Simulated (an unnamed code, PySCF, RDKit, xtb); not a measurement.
# GaN2H4Br: ranking a sample of isomers, part 2 of 2

Which of a sample of isomers of GaN2H4Br is the most stable in the gas at 298.15 K, and what are its properties? The sample is small against all isomers, and the most stable one of this formula need not be in it. One structure proposed beforehand is put among the starts (marked given), to see whether the search confirms or beats it.

xtb, the unnamed code and PySCF; isolated molecules.

### Step 12. Putting it together

Energies in kcal/mol from c718a; G adds the thermal terms to the CCSD(T)/def2-SVP + MP2/def2-TZVPP - MP2/def2-SVP energy. The columns left of the relaxed level are at the tight-binding geometries.

```csv
label,SMILES,spin,GFN2-xTB,HF/STO-3G,r2SCAN-D4/def2-SVP,PBE0-D4/def2-SVP,HF/def2-SVP,MP2/def2-SVP,CCSD(T)/def2-SVP + MP2/def2-TZVPP - MP2/def2-SVP,G,share at equilibrium,T1
c718a,[NH2][Ga]([NH2])[Br],singlet,0.0,0.0,0.0,0.0,0.0,0.0,0.0,0.0,100.0 %,0.011
c423b,N[NH][GaH][Br],singlet,34.6,43.4,45.7,43.7,48.8,49.7,51.2,49.6,< 0.1 %,0.012
c423c,N[NH][GaH][Br],singlet,34.8,61.3,57.7,43.6,47.0,49.0,51.3,50.6,< 0.1 %,0.012
```

Lowest found: c718a, `[NH2][Ga]([NH2])[Br]`, a singlet. Bond lengths: Br1–Ga2 2.293 Å, Ga2–N3 1.803 Å, Ga2–N4 1.803 Å, N3–H5 1.012 Å, N3–H6 1.012 Å, N4–H7 1.012 Å, N4–H8 1.012 Å. Angles: Br1–Ga2–N3 117.4°, Br1–Ga2–N4 117.4°, N3–Ga2–N4 125.1°, Ga2–N3–H5 123.4°, Ga2–N3–H6 121.1°, Ga2–N4–H7 123.4°, Ga2–N4–H8 121.1°, H5–N3–H6 112.1°, H7–N4–H8 112.1°.

```xyz
8

Br   -1.5957   -1.6321    1.5293
Ga   -0.2637   -0.2697    0.2527
N    -1.0660    0.7121   -1.0294
N     1.5037   -0.2645    0.6096
H    -0.6103    1.4755   -1.5127
H    -2.0743    0.7736   -1.0869
H     2.1947    0.1451   -0.0058
H     1.9115   -0.9399    1.2432
```

### Step 13. Density, orbitals and dipole (PBE0/def2-TZVPD)

The input, input.yaml:

```yaml
basis:
  gaussian:
    orbitals: def2-TZVPD
crystal:
  periodic: [false, false, false]
  atoms:
    - {symbol: Br, position_ang: [-1.595651, -1.632080, 1.529275]}
    - {symbol: Ga, position_ang: [-0.263689, -0.269734, 0.252664]}
    - {symbol: N, position_ang: [-1.065952, 0.712077, -1.029410]}
    - {symbol: N, position_ang: [1.503724, -0.264491, 0.609635]}
    - {symbol: H, position_ang: [-0.610274, 1.475494, -1.512668]}
    - {symbol: H, position_ang: [-2.074335, 0.773572, -1.086916]}
    - {symbol: H, position_ang: [2.194697, 0.145063, -0.005823]}
    - {symbol: H, position_ang: [1.911480, -0.939902, 1.243243]}
hamiltonian:
  xc: {name: PBE0}
output:
  forces: true
  orbitals: {seedname: orbitals}
```

The run is started by

```bash
$ dft run input.yaml --threads 2 --pin off --max-ram 5220MiB --events-out events.jsonl --progress --plain --runs-dir runs
```

Standard output, cut to the lines that bear on the results:

```text
Warning: RAYON_NUM_THREADS=2 ignored (pool sized by the plan → 2); use --threads N
Functional definition: PBE0
  name "PBE0"
[...]
1458 factors; their error is unknown
[...]
mean field -125455.36744768 eV, -4610.3997170001 hartree, gradient 3.5e-5 eV, S^2 0.000000; 0 other end points of the search recorded, 0 dependent functions left out
[...]
reference -125455.36749127 eV, -4610.3997186020 hartree; 42, 42 occupied and 179, 179 virtual orbitals, 1458 factors
Total energy: -125455.36749127 eV, -4610.3997186020 hartree
Atom 0 at    -1.595651    -1.632080     1.529275 Å, force     0.029894     0.030618    -0.028667 eV/Å
Atom 1 at    -0.263689    -0.269734     0.252664 Å, force    -0.067549    -0.068979     0.064727 eV/Å
Atom 2 at    -1.065952     0.712077    -1.029410 Å, force    -0.177214     0.237431    -0.202343 eV/Å
Atom 3 at     1.503724    -0.264491     0.609635 Å, force     0.352184    -0.058031     0.034613 eV/Å
Atom 4 at    -0.610274     1.475494    -1.512668 Å, force    -0.131004    -0.203147     0.133997 eV/Å
Atom 5 at    -2.074335     0.773572    -1.086916 Å, force     0.278918    -0.000780     0.015499 eV/Å
Atom 6 at     2.194697     0.145063    -0.005823 Å, force    -0.183990    -0.119192     0.167989 eV/Å
Atom 7 at     1.911480    -0.939902     1.243243 Å, force    -0.101239     0.182080    -0.185815 eV/Å
Dipole moment:     0.316264     0.323607    -0.302911 e Å
```

Run time: 13 s. Hardware: 2 threads of Arm Neoverse V1, shared host; peak memory 0.75 GiB.

### Step 14. Electronic excitations (TD-PBE0/def2-SVPD)

An in-house driver calls PySCF's response routines at TD-PBE0/def2-SVPD; it has no typed input.

Standard output:

```text
coarse grid: 34880 points
cycle   1  E = -4609.6314879884  dE = -1.330e+00  |g| = 7.301e-01  |ddm| = 4.382e+00
cycle   2  E = -4609.5141602673  dE =  1.173e-01  |g| = 1.073e+00  |ddm| = 2.963e+00
cycle   3  E = -4609.7242165049  dE = -2.101e-01  |g| = 6.466e-02  |ddm| = 1.784e+00
cycle   4  E = -4609.7252140721  dE = -9.976e-04  |g| = 3.298e-02  |ddm| = 1.208e-01
cycle   5  E = -4609.7253964950  dE = -1.824e-04  |g| = 4.611e-03  |ddm| = 4.242e-02
cycle   6  E = -4609.7254003281  dE = -3.833e-06  |g| = 1.413e-03  |ddm| = 1.530e-02
final grid: 69840 points
cycle   7  E = -4609.7253704432  dE =  5.072e-08  |g| = 1.615e-03  |ddm| = 5.023e-03
cycle   8  E = -4609.7253701620  dE =  2.812e-07  |g| = 2.013e-03  |ddm| = 5.031e-03
cycle   9  E = -4609.7253708927  dE = -7.308e-07  |g| = 2.443e-04  |ddm| = 2.699e-03
cycle  10  E = -4609.7253709038  dE = -1.102e-08  |g| = 2.886e-05  |ddm| = 2.788e-04
cycle  11  E = -4609.7253709039  dE = -1.055e-10  |g| = 3.515e-06  |ddm| = 4.134e-05
converged SCF energy = -4609.7253709039

Static polarisability (au): isotropic 66.017, principal 53.070 68.318 76.663

Singlet excitations
state   eV       nm        f      main configurations
  1   5.3225    232.9   0.00250   H->L 0.98
  2   5.8381    212.4   0.01641   H-1->L 0.96
  3   6.2725    197.7   0.02010   H-2->L 0.90
  4   6.7122    184.7   0.12777   H-3->L 0.57, H->L+1 0.34
  5   6.7777    182.9   0.17309   H->L+1 0.55, H-3->L 0.31
  6   6.7871    182.7   0.00002   H->L+2 0.91
  7   6.9999    177.1   0.03443   H-1->L+1 0.69, H-2->L+1 0.22
  8   7.1236    174.0   0.01824   H-2->L+1 0.77, H-1->L+1 0.18

Triplet excitations (Tamm-Dancoff, eV): 4.9793 5.4361 5.6791
```

The roots found:

```csv
excited state,energy (eV),strength
1,5.322,0.0025
2,5.838,0.0164
3,6.272,0.0201
4,6.712,0.1278
5,6.778,0.1731
6,6.787,0.0000
7,7.000,0.0344
8,7.124,0.0182
```

### Step 15. NMR shieldings (GIAO PBE0/pcSseg-1)

An in-house driver calls PySCF's response routines at GIAO PBE0/pcSseg-1; it has no typed input.

Standard output:

```text
coarse grid: 34880 points
cycle   1  E = -4609.7160853425  dE = -1.482e+00  |g| = 1.298e+00  |ddm| = 2.932e+00
cycle   2  E = -4609.5585630275  dE =  1.575e-01  |g| = 1.499e+00  |ddm| = 1.316e+00
cycle   3  E = -4609.8492889930  dE = -2.907e-01  |g| = 2.374e-01  |ddm| = 9.685e-01
cycle   4  E = -4609.8589315940  dE = -9.643e-03  |g| = 5.702e-02  |ddm| = 1.696e-01
cycle   5  E = -4609.8593889620  dE = -4.574e-04  |g| = 1.808e-02  |ddm| = 3.935e-02
cycle   6  E = -4609.8594359774  dE = -4.702e-05  |g| = 2.002e-03  |ddm| = 1.114e-02
cycle   7  E = -4609.8594363865  dE = -4.090e-07  |g| = 7.419e-04  |ddm| = 2.618e-03
final grid: 69840 points
cycle   8  E = -4609.8594247855  dE = -1.246e-08  |g| = 9.410e-04  |ddm| = 2.002e-03
cycle   9  E = -4609.8594247319  dE =  5.356e-08  |g| = 1.182e-03  |ddm| = 2.052e-03
cycle  10  E = -4609.8594249398  dE = -2.078e-07  |g| = 1.136e-04  |ddm| = 1.032e-03
cycle  11  E = -4609.8594249412  dE = -1.398e-09  |g| = 1.621e-05  |ddm| = 6.916e-05
cycle  12  E = -4609.8594249412  dE = -4.638e-11  |g| = 1.423e-06  |ddm| = 1.887e-05
converged SCF energy = -4609.8594249412

GIAO shielding tensors (ppm)
atom      isotropic    diamagn.    paramagn.     s11        s22        s33       span
  0 Br    2786.272    3125.858    -339.586   2599.617   2773.637   2985.563    385.946
  1 Ga    1337.104    2641.024   -1303.920   1152.517   1321.147   1537.648    385.131
  2 N      239.308     319.028     -79.719    220.188    221.584    276.153     55.965
  3 N      239.301     319.029     -79.728    220.185    221.567    276.152     55.967
  4 H       30.368      31.199      -0.831     22.338     25.302     43.465     21.126
  5 H       30.226      29.920       0.306     22.104     26.985     41.590     19.485
  6 H       30.368      31.200      -0.832     22.338     25.301     43.464     21.126
  7 H       30.226      29.921       0.305     22.104     26.985     41.589     19.486
```

Isotropic shieldings (absolute, not shifts; non-relativistic, which misses 10 ppm and more beside bromine and heavier atoms):

```csv
atoms,shielding (ppm)
Br1,2786.3
Ga2,1337.1
N3,239.3
N4,239.3
H5,30.37
H6,30.23
H7,30.37
H8,30.23
```

### Step 16. The cation at the same geometry (PBE0/def2-TZVPD)

The input, input.yaml:

```yaml
crystal:
  periodic: [false, false, false]
  atoms:
    - {symbol: Br, position_ang: [-1.595651, -1.632080, 1.529275]}
    - {symbol: Ga, position_ang: [-0.263689, -0.269734, 0.252664]}
    - {symbol: "N", position_ang: [-1.065952, 0.712077, -1.029410]}
    - {symbol: "N", position_ang: [1.503724, -0.264491, 0.609635]}
    - {symbol: H, position_ang: [-0.610274, 1.475494, -1.512668]}
    - {symbol: H, position_ang: [-2.074335, 0.773572, -1.086916]}
    - {symbol: H, position_ang: [2.194697, 0.145063, -0.005823]}
    - {symbol: H, position_ang: [1.911480, -0.939902, 1.243243]}
basis:
  gaussian:
    orbitals: def2-TZVPD
total_charge: 1
hamiltonian:
  xc: {name: PBE0}
magnetization:
  spin_polarized: true
  initial_magnetization: 1
```

The run is started by

```bash
$ dft run input.yaml --threads 2 --pin off --max-ram 5220MiB --events-out events.jsonl --progress --plain --runs-dir runs
```

Standard output:

```text
Warning: RAYON_NUM_THREADS=2 ignored (pool sized by the plan → 2); use --threads N
[... 2 set-up lines as earlier in the session ...]
  parameter a = 0.25
  parameter kappa = 0.804
  parameter beta = 0.06672455060314922
  exchange = (1 - a)*pbe_x(kappa = kappa, mu = beta*pi^2/3) + a*exact_x
  correlation = pbe_c(beta = beta)
1458 factors; their error is unknown
mean field evaluation 1: about -125420.4988 eV, gradient 8.0e1 eV
mean field evaluation 2: about -125328.6417 eV, gradient 1.4e2 eV
mean field evaluation 4: about -125442.1165 eV, gradient 2.5e1 eV
mean field evaluation 8: about -125445.5739 eV, gradient 1.1e0 eV
mean field evaluation 16: about -125446.0611 eV, gradient 8.3e-3 eV
mean field evaluation 32: about -125446.0611 eV, gradient 1.0e-5 eV
mean field -125446.06114094 eV, -4610.0577165351 hartree, gradient 1.0e-5 eV, S^2 0.776436; 6 other end points of the search recorded, 0 dependent functions left out
reference -125446.06117712 eV, -4610.0577178649 hartree; 42, 41 occupied and 179, 180 virtual orbitals, 1458 factors
Total energy: -125446.06117712 eV, -4610.0577178649 hartree
```

Run time: 77 s. Hardware: 2 threads of Arm Neoverse V1, shared host; peak memory 1.5 GiB.

Difference from the parent: 9.31 eV.

### Step 17. The anion at the same geometry (PBE0/def2-TZVPD)

The input, input.yaml:

```yaml
crystal:
  periodic: [false, false, false]
  atoms:
    - {symbol: Br, position_ang: [-1.595651, -1.632080, 1.529275]}
    - {symbol: Ga, position_ang: [-0.263689, -0.269734, 0.252664]}
    - {symbol: N, position_ang: [-1.065952, 0.712077, -1.029410]}
    - {symbol: N, position_ang: [1.503724, -0.264491, 0.609635]}
    - {symbol: H, position_ang: [-0.610274, 1.475494, -1.512668]}
    - {symbol: H, position_ang: [-2.074335, 0.773572, -1.086916]}
    - {symbol: H, position_ang: [2.194697, 0.145063, -0.005823]}
    - {symbol: H, position_ang: [1.911480, -0.939902, 1.243243]}
basis:
  gaussian: {orbitals: def2-TZVPD}
total_charge: -1
magnetization: {spin_polarized: true, initial_magnetization: 1}
hamiltonian: {xc: {name: PBE0}}
scf: {lower_state_search: off}
```

The run is started by

```bash
$ dft run input.yaml --threads 2 --pin off --max-ram 5220MiB --events-out events.jsonl --progress --plain --runs-dir runs
```

Standard output, cut to the lines that bear on the results:

```text
Warning: RAYON_NUM_THREADS=2 ignored (pool sized by the plan → 2); use --threads N
[... 2 set-up lines as earlier in the session ...]
[...]
1458 factors; their error is unknown
[...]
mean field -125455.07364159 eV, -4610.3889198251 hartree, gradient 4.1e-6 eV, S^2 0.750727; 0 other end points of the search recorded, 0 dependent functions left out
reference -125455.07367467 eV, -4610.3889210411 hartree; 43, 42 occupied and 178, 179 virtual orbitals, 1458 factors
Total energy: -125455.07367467 eV, -4610.3889210411 hartree
Checks for a lower state left out: stability, starts, cluster_reference, orbital_swaps, neighbouring_geometries, increment
```

Run time: 13 s. Hardware: 2 threads of Arm Neoverse V1, shared host; peak memory 0.84 GiB.

Parent less the species with the added electron: -0.29 eV. The extra electron isn't bound at this geometry, so the number measures the basis, not the molecule.

### Step 18. The triplet at the same geometry (PBE0/def2-TZVPD)

The input, input.yaml:

```yaml
crystal:
  periodic: [false, false, false]
  atoms:
    - {symbol: Br, position_ang: [-1.595651, -1.632080, 1.529275]}
    - {symbol: Ga, position_ang: [-0.263689, -0.269734, 0.252664]}
    - {symbol: N, position_ang: [-1.065952, 0.712077, -1.029410]}
    - {symbol: "N", position_ang: [1.503724, -0.264491, 0.609635]}
    - {symbol: H, position_ang: [-0.610274, 1.475494, -1.512668]}
    - {symbol: H, position_ang: [-2.074335, 0.773572, -1.086916]}
    - {symbol: H, position_ang: [2.194697, 0.145063, -0.005823]}
    - {symbol: H, position_ang: [1.911480, -0.939902, 1.243243]}
basis:
  gaussian: {orbitals: def2-TZVPD}
magnetization: {spin_polarized: true, initial_magnetization: 2}
hamiltonian: {xc: pbe0}
```

The run is started by

```bash
$ dft run input.yaml --threads 2 --pin off --max-ram 5220MiB --events-out events.jsonl --progress --plain --runs-dir runs
```

Standard output, cut to the lines that bear on the results:

```text
Warning: RAYON_NUM_THREADS=2 ignored (pool sized by the plan → 2); use --threads N
[... 7 set-up lines as earlier in the session ...]
1458 factors; their error is unknown
mean field evaluation 1: about -125431.1080 eV, gradient 6.6e1 eV
mean field evaluation 2: about -125335.5080 eV, gradient 1.3e2 eV
mean field evaluation 4: about -125445.2005 eV, gradient 2.8e1 eV
mean field evaluation 8: about -125449.8522 eV, gradient 3.7e0 eV
mean field evaluation 16: about -125450.4218 eV, gradient 5.7e-2 eV
mean field evaluation 32: about -125450.4218 eV, gradient 6.6e-5 eV
mean field -125450.42180874 eV, -4610.2179681211 hartree, gradient 4.0e-6 eV, S^2 2.022220; 6 other end points of the search recorded, 0 dependent functions left out
reference -125450.42185656 eV, -4610.2179698787 hartree; 43, 41 occupied and 178, 180 virtual orbitals, 1458 factors
Total energy: -125450.42185656 eV, -4610.2179698787 hartree
```

It took 61 s on 2 threads of Arm Neoverse V1, shared host; peak memory 1.5 GiB.

It lies 4.95 eV above the singlet.

### Step 19. What came out

This closing draws on all 2 parts.

| quantity | value |
| --- | --- |
| lowest structure found | [NH2][Ga]([NH2])[Br], singlet |
| next finalist | N[NH][GaH][Br], singlet, 49.6 kcal/mol higher in G |
| share at equilibrium, among the finalists | 100.0 % |
| funnel | 6 starts, 3 minima at GFN2-xTB, 5 screening runs, 3 relaxed, 3 ranked |
| dipole moment (PBE0/def2-TZVPD) | 2.62 D |
| HOMO energy (PBE0/def2-TZVPD) | -7.36 eV |
| LUMO energy (PBE0/def2-TZVPD) | -0.83 eV |
| HOMO–LUMO gap (PBE0/def2-TZVPD) | 6.53 eV |
| lowest excitation (TD-PBE0/def2-SVPD) | 5.32 eV (f = 0.003) |
| strongest of the states computed, same level | 6.78 eV (f = 0.173) |
| lowest triplet excitation, same level, Tamm-Dancoff | 4.98 eV |
| vertical ionisation energy | 9.31 eV |
| vertical electron affinity | -0.29 eV (unbound: the value depends on the basis) |
| vertical triplet less singlet | +4.95 eV |

In words: The search ends on `[NH2][Ga]([NH2])[Br]`. The margin of 49.6 kcal/mol over the next finalist is beyond the usual error of the last level; it says nothing of structures that weren't ranked. GFN2-xTB, HF/STO-3G, r2SCAN-D4/def2-SVP, PBE0-D4/def2-SVP, HF/def2-SVP and MP2/def2-SVP already put its bonding pattern lowest among the structures in one piece. The structure proposed beforehand is the winner. The search is not exhaustive (a finite list of starts, one conformer a finalist), so a lower isomer can't be ruled out. Only 2 drawn patterns were tried, so whole families of isomers are missing, and the result ranks this sample alone. The lowest isomer need not be the one that is made and kept in a bottle, which depends on barriers.
